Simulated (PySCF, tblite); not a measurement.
# C₆H₁₂BNO₂: geometry, infrared bands and NMR shifts

What infrared bands and NMR shifts should C₆H₁₂BNO₂ (`CCC1=COCB(NC)O1`) show?

Computed with tblite 0.8.0 and PySCF 2.14.0, with density-fitted response routines of our own, on a single molecule in the gas phase. Atoms are numbered from 0 throughout.

## Step 1: The starting structure

22 atoms, charge 0, multiplicity 1; geometry from: force field or distance geometry start.

Bonds of the start (Å): C0–C1 1.51, C1–C2 1.52, C2–C3 1.34, C3–O4 1.41, O4–C5 1.42, C5–B6 1.59, B6–N7 1.54, N7–C8 1.46, B6–O9 1.49, O9–C2 1.39, C0–H10 1.12, C0–H11 1.11, C0–H12 1.10, C1–H13 1.11, C1–H14 1.12, C3–H15 1.08, C5–H16 1.11, C5–H17 1.11, N7–H18 1.05, C8–H19 1.11, C8–H20 1.11, C8–H21 1.12.

## Step 2: Geometry optimisation with GFN2-xTB

What the job is given:

```
{"job": {"kind": "relax", "xc": "GFN2-xTB", "basis": "xTB"}, "charge": 0, "multiplicity": 1}
C     -2.394700     1.271400    -1.610000
C     -2.416600     0.580000    -0.263800
C     -1.177400    -0.280300    -0.085400
C     -1.176800    -1.543200    -0.533200
O     -0.034200    -2.361600    -0.389500
C      1.064100    -2.064300     0.465500
B      1.193300    -0.494100     0.692300
N      2.398400     0.102700     1.436800
C      3.041000     1.106300     0.597000
O     -0.047100     0.298900     0.485600
H     -3.310200     1.910300    -1.705800
H     -2.412800     0.522000    -2.427900
H     -1.507300     1.918500    -1.695600
H     -3.328700    -0.041200    -0.160900
H     -2.437100     1.350600     0.552000
H     -2.052700    -1.964600    -0.998800
H      0.902600    -2.548100     1.454000
H      2.004500    -2.462300     0.022200
H      2.023800     0.576900     2.294000
H      3.423100     0.655800    -0.338500
H      3.900500     1.541800     1.146500
H      2.333800     1.943800     0.358000
```

Command:

```
$ OMP_NUM_THREADS=1 python probes_run.py task.json out
```

One launch serves the whole session: the jobs run in the order shown.

The program printed:

```text
step      E/eV     max force
  0    -850.31551    2.590
  1    -850.70235    1.806
  2    -850.88663    1.597
  3    -850.95961    0.804
  4    -851.02072    0.485
  5    -851.04679    0.366
  6    -851.06733    0.335
  7    -851.08406    0.239
  8    -851.09454    0.234
  9    -851.09989    0.156
 10    -851.10339    0.143
 11    -851.10624    0.145
 12    -851.10833    0.115
 13    -851.10990    0.112
 14    -851.11143    0.128
 15    -851.11310    0.106
 16    -851.11454    0.093
 17    -851.11554    0.071
 18    -851.11631    0.087
 19    -851.11713    0.096
 20    -851.11803    0.079
 21    -851.11889    0.063
 22    -851.11957    0.058
 23    -851.12019    0.066
 24    -851.12092    0.070
 25    -851.12183    0.078
 26    -851.12285    0.084
 27    -851.12398    0.092
 28    -851.12536    0.108
 29    -851.12728    0.116
 30    -851.13022    0.164
 31    -851.13408    0.180
 32    -851.13832    0.162
 33    -851.14336    0.181
 34    -851.14893    0.197
 35    -851.15212    0.322
 36    -851.15702    0.216
 37    -851.16158    0.181
 38    -851.17456    0.197
 39    -851.18047    0.222
 40    -851.19331    0.282
 41    -851.20591    0.353
 42    -851.21949    0.364
 43    -851.24627    0.338
 44    -851.29783    0.581
 45    -851.32713    0.602
 46    -851.34850    0.660
 47    -851.38378    0.319
 48    -851.40661    0.307
 49    -851.42929    0.374
 50    -851.45223    0.360
 51    -851.47660    0.288
 52    -851.49586    0.329
 53    -851.51445    0.312
 54    -851.52905    0.422
 55    -851.54590    0.291
 56    -851.55890    0.231
 57    -851.56977    0.169
 58    -851.57578    0.155
 59    -851.58641    0.203
 60    -851.59574    0.218
 61    -851.60860    0.302
 62    -851.62374    0.330
 63    -851.63994    0.279
 64    -851.65347    0.359
 65    -851.66322    0.373
 66    -851.67803    0.318
 67    -851.69680    0.288
 68    -851.71293    0.272
 69    -851.72657    0.284
 70    -851.73806    0.271
 71    -851.75147    0.244
 72    -851.76431    0.252
 73    -851.77569    0.289
 74    -851.78591    0.285
 75    -851.79502    0.192
 76    -851.80154    0.263
 77    -851.80763    0.167
 78    -851.81491    0.192
 79    -851.82069    0.182
 80    -851.82602    0.166
 81    -851.83215    0.180
 82    -851.83903    0.202
 83    -851.84697    0.194
 84    -851.85478    0.169
 85    -851.86070    0.181
 86    -851.86515    0.181
 87    -851.86899    0.125
 88    -851.87284    0.105
 89    -851.87498    0.121
 90    -851.87829    0.117
 91    -851.88074    0.166
 92    -851.88310    0.115
 93    -851.88478    0.083
 94    -851.88589    0.067
 95    -851.88679    0.065
 96    -851.88768    0.056
 97    -851.88843    0.053
 98    -851.88894    0.048
 99    -851.88933    0.046
100    -851.88973    0.042
101    -851.89011    0.034
102    -851.89038    0.036
103    -851.89057    0.040
104    -851.89076    0.039
105    -851.89105    0.039
106    -851.89138    0.050
107    -851.89177    0.041
108    -851.89217    0.043
109    -851.89255    0.042
110    -851.89285    0.031
111    -851.89302    0.023
112    -851.89311    0.020
113    -851.89316    0.020
114    -851.89321    0.017
115    -851.89326    0.018
116    -851.89330    0.012
117    -851.89334    0.011
118    -851.89337    0.014
119    -851.89340    0.013
120    -851.89342    0.010
```

Step by step: (not every step is listed)

| step | energy from step 0 (eV) | largest force (eV/Å) |
| --- | --- | --- |
| 0 | 0.0000 | 2.5899 |
| 1 | -0.3868 | 1.8059 |
| 2 | -0.5711 | 1.5970 |
| 3 | -0.6441 | 0.8043 |
| 4 | -0.7052 | 0.4853 |
| 5 | -0.7313 | 0.3664 |
| 6 | -0.7518 | 0.3350 |
| 7 | -0.7686 | 0.2392 |
| 8 | -0.7790 | 0.2343 |
| 18 | -0.8008 | 0.0875 |
| 28 | -0.8098 | 0.1077 |
| 38 | -0.8591 | 0.1969 |
| 48 | -1.0911 | 0.3066 |
| 58 | -1.2603 | 0.1554 |
| 68 | -1.3974 | 0.2719 |
| 78 | -1.4994 | 0.1919 |
| 88 | -1.5573 | 0.1047 |
| 98 | -1.5734 | 0.0476 |
| 108 | -1.5767 | 0.0435 |
| 115 | -1.5778 | 0.0183 |
| 116 | -1.5778 | 0.0123 |
| 117 | -1.5778 | 0.0112 |
| 118 | -1.5779 | 0.0142 |
| 119 | -1.5779 | 0.0135 |
| 120 | -1.5779 | 0.0097 |

Distances of close pairs at the start and the end, largest changes first:

| bond | before (Å) | after (Å) | change (Å) |
| --- | --- | --- | --- |
| B6–N7 | 1.537 | 1.393 | -0.144 |
| B6–O9 | 1.487 | 1.364 | -0.123 |
| C3–O4 | 1.413 | 1.362 | -0.051 |
| N7–H18 | 1.049 | 1.009 | -0.040 |
| C0–H10 | 1.120 | 1.087 | -0.033 |
| C1–H14 | 1.122 | 1.093 | -0.030 |
| C8–H21 | 1.122 | 1.093 | -0.028 |
| C0–H11 | 1.109 | 1.087 | -0.022 |

The next job starts from the end point, and lists it.

## Step 3: Harmonic vibrations with GFN2-xTB

What the job is given:

```
{"job": {"kind": "ir", "xc": "GFN2-xTB", "basis": "xTB"}, "charge": 0, "multiplicity": 1}
C     -2.634750     1.305904    -1.415635
C     -2.647809     0.362140    -0.212195
C     -1.330070    -0.340097    -0.066336
C     -1.139705    -1.633978    -0.308388
O      0.030463    -2.324862    -0.217585
C      1.220484    -1.578092     0.078282
B      0.958135    -0.030969     0.420608
N      1.977080     0.834865     0.812929
C      3.382737     0.562592     0.994073
O     -0.296378     0.494300     0.321658
H     -3.581269     1.835148    -1.495676
H     -2.468151     0.746168    -2.332998
H     -1.834559     2.033463    -1.305258
H     -3.437616    -0.380750    -0.323662
H     -2.839018     0.942815     0.693331
H     -1.948094    -2.284705    -0.600926
H      1.704572    -2.101511     0.912038
H      1.884725    -1.683321    -0.791383
H      1.732349     1.794151     1.008147
H      3.584177    -0.476831     0.749740
H      3.683638     0.743492     2.029894
H      3.988647     1.199464     0.343688
```

The program printed:

```text
mode    cm-1     km/mol
  1       8.2      2.43
  2      47.7      0.64
  3      78.6      0.93
  4     104.6      0.61
  5     145.7      0.74
  6     163.4      0.39
  7     200.6      0.40
  8     207.9      1.04
  9     303.9      1.39
 10     353.4      2.75
 11     389.4      9.75
 12     410.4      0.59
 13     449.0      1.83
 14     477.5      1.54
 15     556.2      1.20
 16     634.5    111.26
 17     639.5     23.56
 18     789.4      9.06
 19     796.2      5.04
 20     819.3      0.68
 21     844.5     22.66
 22     912.2     24.36
 23     955.1    120.20
 24    1010.5     22.19
 25    1041.0      3.07
 26    1063.7     10.01
 27    1082.4      3.61
 28    1112.8      0.91
 29    1116.6      0.93
 30    1137.5    139.26
 31    1192.5     14.86
 32    1201.9     20.28
 33    1218.7    246.26
 34    1239.7    116.19
 35    1283.5     69.70
 36    1289.0    119.17
 37    1312.7     11.74
 38    1326.6     12.70
 39    1402.4      1.90
 40    1412.9     27.49
 41    1465.1     16.29
 42    1469.7    194.35
 43    1480.9     28.61
 44    1483.5      4.65
 45    1495.8      1.93
 46    1503.7     11.99
 47    1505.7    130.63
 48    1740.8     78.42
 49    2868.6     60.30
 50    2913.3     58.67
 51    2937.1     45.45
 52    2960.8     70.22
 53    2967.7     29.49
 54    3000.3     31.63
 55    3034.4     54.72
 56    3038.6     38.73
 57    3045.6     25.27
 58    3051.4     20.52
 59    3102.6     25.10
 60    3451.5      3.12
```

The strongest bands and the atoms that carry them (share of the mass-weighted mode):

| cm⁻¹ | km/mol | atoms |
| --- | --- | --- |
| 634 | 111.3 | H18 71 %, N7 12 % |
| 955 | 120.2 | C5 30 %, O4 21 % |
| 1138 | 139.3 | O4 22 %, C3 16 %, B6 13 % |
| 1219 | 246.3 | B6 25 %, O9 12 %, H15 12 % |
| 1240 | 116.2 | H14 28 %, H13 14 % |
| 1289 | 119.2 | H18 20 %, B6 13 %, H16 11 %, H14 11 % |
| 1470 | 194.3 | N7 23 %, B6 19 %, H21 18 %, H20 18 % |
| 1506 | 130.6 | H20 27 %, H21 27 %, N7 18 %, B6 11 % |

## Step 4: Nuclear shieldings: PBE0/pcSseg-1

Same as in step 3 but for these lines:

```diff
@@ -1,2 +1,2 @@
-{"job": {"kind": "ir", "xc": "GFN2-xTB", "basis": "xTB"}, "charge": 0, "multiplicity": 1}
+{"job": {"kind": "nmr", "xc": "PBE0", "basis": "pcSseg-1"}, "charge": 0, "multiplicity": 1}
 C     -2.634750     1.305904    -1.415635
```

Level: GIAO PBE0/pcSseg-1 NMR shielding, non-relativistic, gas phase.

The program printed:

```text
coarse grid: 18280 points
cycle   1  E = -465.1929196949  dE =  1.493e+00  |g| = 7.498e-01  |ddm| = 4.128e+00
cycle   2  E = -465.1002909950  dE =  9.263e-02  |g| = 1.055e+00  |ddm| = 1.410e+00
cycle   3  E = -465.3000164121  dE = -1.997e-01  |g| = 1.327e-01  |ddm| = 9.024e-01
cycle   4  E = -465.3031633247  dE = -3.147e-03  |g| = 4.348e-02  |ddm| = 1.147e-01
cycle   5  E = -465.3035522338  dE = -3.889e-04  |g| = 1.305e-02  |ddm| = 3.746e-02
cycle   6  E = -465.3035840410  dE = -3.181e-05  |g| = 4.715e-03  |ddm| = 1.228e-02
cycle   7  E = -465.3035887054  dE = -4.664e-06  |g| = 1.012e-03  |ddm| = 4.357e-03
final grid: 176328 points
cycle   8  E = -465.3811028643  dE = -4.846e-05  |g| = 1.522e-02  |ddm| = 3.494e-02
cycle   9  E = -465.3810478090  dE =  5.506e-05  |g| = 2.326e-02  |ddm| = 2.458e-02
cycle  10  E = -465.3811473298  dE = -9.952e-05  |g| = 2.061e-03  |ddm| = 1.567e-02
cycle  11  E = -465.3811482376  dE = -9.078e-07  |g| = 2.374e-04  |ddm| = 1.741e-03
cycle  12  E = -465.3811482433  dE = -5.692e-09  |g| = 1.820e-04  |ddm| = 3.714e-04
cycle  13  E = -465.3811482505  dE = -7.234e-09  |g| = 5.185e-05  |ddm| = 2.020e-04
cycle  14  E = -465.3811482510  dE = -5.348e-10  |g| = 1.271e-05  |ddm| = 4.817e-05
converged SCF energy = -465.3811482510

GIAO shielding tensors (ppm)
atom      isotropic    diamagn.    paramagn.     s11        s22        s33       span
  0 C      170.159     246.719     -76.561    151.916    171.549    187.011     35.095
  1 C      156.957     246.506     -89.549    148.679    149.318    172.874     24.195
  2 C       47.980     256.741    -208.761    -34.088     69.764    108.264    142.351
  3 C       55.911     252.153    -196.243    -26.986     89.055    105.663    132.649
  4 O      269.861     394.357    -124.496    187.379    278.146    344.058    156.678
  5 C      131.106     254.146    -123.040    100.347    109.567    183.405     83.059
  6 B       73.973     198.294    -124.321     48.328     72.482    101.108     52.780
  7 N      183.985     325.874    -141.890    111.478    205.005    235.472    123.994
  8 C      156.212     241.293     -85.081    133.210    150.328    185.097     51.887
  9 O      181.305     400.599    -219.294     30.322    161.115    352.477    322.155
 10 H       30.673      27.146       3.527     26.256     27.719     38.044     11.788
 11 H       30.996      29.702       1.294     27.240     29.210     36.536      9.297
 12 H       30.125      31.082      -0.956     25.379     30.352     34.645      9.266
 13 H       29.989      30.365      -0.376     25.470     29.380     35.118      9.649
 14 H       29.610      30.298      -0.688     25.282     28.558     34.990      9.709
 15 H       25.915      32.212      -6.297     22.388     26.058     29.298      6.910
 16 H       27.491      31.531      -4.040     22.615     27.548     32.311      9.696
 17 H       27.531      32.211      -4.680     22.743     27.539     32.312      9.569
 18 H       28.897      35.718      -6.820     20.978     29.535     36.179     15.201
 19 H       29.244      28.419       0.825     24.351     29.976     33.406      9.055
 20 H       28.855      26.147       2.709     23.856     26.688     36.022     12.166
 21 H       28.879      26.680       2.199     23.872     26.832     35.932     12.060
```

It took 80 s on 1 thread of Arm Neoverse N1, shared host; peak memory 0.97 GiB.

The references, computed at this level on geometries of the same kind, shield at (ppm): ¹H TMS 31.72, ¹³C TMS 186.9, ¹⁵N NH3 267.7, ¹⁷O H2O 336.1, ¹¹B BF3·OEt2 100.1. Their shielding less the atom's gives the shift. The references are single molecules in the gas phase, so shifts against H2O, NH3, PH3, H3PO4 or CFCl3 are not on the usual liquid scales and can be off by tens of ppm. Atoms listed in one row are averaged.

| atoms | environment | σ (ppm) | δ (ppm) | δ scaled to CDCl3 |
| --- | --- | --- | --- | --- |
| C2 | alkene carbon bearing oxygen | 48.0 | 138.9 | 133.7 |
| C3 | alkene carbon bearing oxygen | 55.9 | 131.0 | 126.0 |
| C5 | sp3 CH2 bonded to B and O | 131.1 | 55.8 | 52.6 |
| C8 | methyl carbon bonded to N | 156.2 | 30.7 | 28.1 |
| C1 | allylic sp3 CH2 | 157.0 | 30.0 | 27.3 |
| C0 | methyl carbon | 170.2 | 16.8 | 14.4 |
| H15 | hydrogen on an alkene carbon bearing oxygen | 25.91 | 5.80 | 5.58 |
| H16, H17 | hydrogen on an sp3 CH2 bonded to B and O | 27.51 | 4.21 | 4.07 |
| H18 | hydrogen on a nitrogen bonded to C, B | 28.90 | 2.82 | – |
| H19, H20, H21 | hydrogen on a methyl carbon bonded to N | 28.99 | 2.72 | 2.67 |
| H13, H14 | hydrogen on an allylic sp3 CH2 | 29.80 | 1.92 | 1.91 |
| H10, H11, H12 | hydrogen on a methyl carbon | 30.60 | 1.12 | 1.16 |
| O9 | oxygen bonded to C, B, in a 6-membered ring | 181.3 | 154.8 | – |
| O4 | ether oxygen | 269.9 | 66.2 | – |
| B6 | boron bonded to C, N, O, in a 6-membered ring | 74.0 | 26.1 | – |
| N7 | nitrogen bonded to C, B, H | 184.0 | 83.7 | – |

The scaled column applies a straight-line fit of computed shieldings to shifts measured in CDCl3 (root-mean-square error 0.16 ppm for H, 1.9 ppm for C).

The run also stored atomic charges by several schemes (e):

| atoms | Mulliken | IAO | Hirshfeld | ESP fit |
| --- | --- | --- | --- | --- |
| C0 | -0.27 | -0.42 | -0.12 | -0.04 |
| C1 | -0.17 | -0.25 | -0.07 | -0.04 |
| C2 | -0.01 | 0.11 | 0.04 | -0.06 |
| C3 | 0.19 | -0.03 | -0.02 | -0.04 |
| O4 | -0.49 | -0.34 | -0.13 | -0.42 |
| C5 | -0.17 | -0.23 | -0.07 | 0.27 |
| B6 | 0.56 | 0.38 | 0.20 | 0.50 |
| N7 | -0.52 | -0.41 | -0.18 | -0.67 |
| C8 | -0.10 | -0.29 | -0.06 | -0.01 |
| O9 | -0.48 | -0.38 | -0.17 | -0.34 |

Mayer bond orders: C0–C1 1.04, C1–C2 1.05, C2–C3 1.78, C3–O4 0.99, O4–C5 0.86, C5–B6 0.95, B6–N7 1.27, N7–C8 0.98, B6–O9 1.13, O9–C2 0.91.

Ring of atoms C2, C3, O4, C5, B6, O9: NICS(0) 0.7, NICS(1) -0.2, NICS(1)zz 3.5 ppm (means of both faces).

## Step 5: Results

| quantity | value |
| --- | --- |
| strongest single infrared mode (GFN2-xTB) | 1219 cm⁻¹, 246 km/mol |
| zero-point energy (GFN2-xTB) | 113.3 kcal/mol |
| ¹³C shifts against TMS (PBE0/pcSseg-1) | 138.9, 131.0, 55.8, 30.7, 30.0, 16.8 ppm |
| ¹H shifts against TMS (PBE0/pcSseg-1, means over atoms taken as alike) | 5.80, 4.21, 2.82, 2.72, 1.92, 1.12 ppm |
| ¹⁷O shifts against H2O (PBE0/pcSseg-1) | 154.8, 66.2 ppm |
| ¹¹B shifts against BF3·OEt2 (PBE0/pcSseg-1) | 26.1 ppm |
| ¹⁵N shifts against NH3 (PBE0/pcSseg-1) | 83.7 ppm |

What this shows: Over 120 steps the energy fell by 1.578 eV; of the close pairs, B6–N7 changed most, 1.537 to 1.393 Å. No mode is imaginary among the 60: a minimum at this level. The strongest single mode, at 1219 cm⁻¹, has its largest shares on B6, O9 and H15 (the list is cut at 3 atoms). Unscaled tight-binding wavenumbers are off by several per cent, some by more. Its intensities can rank the bands wrongly. The most deshielded hydrogen is H15 (hydrogen on an alkene carbon bearing oxygen), at 5.80 ppm: olefinic region. At PBE0/pcSseg-1: Shielding is most anisotropic at O9 (span 322 ppm, paramagnetic term -219 ppm).
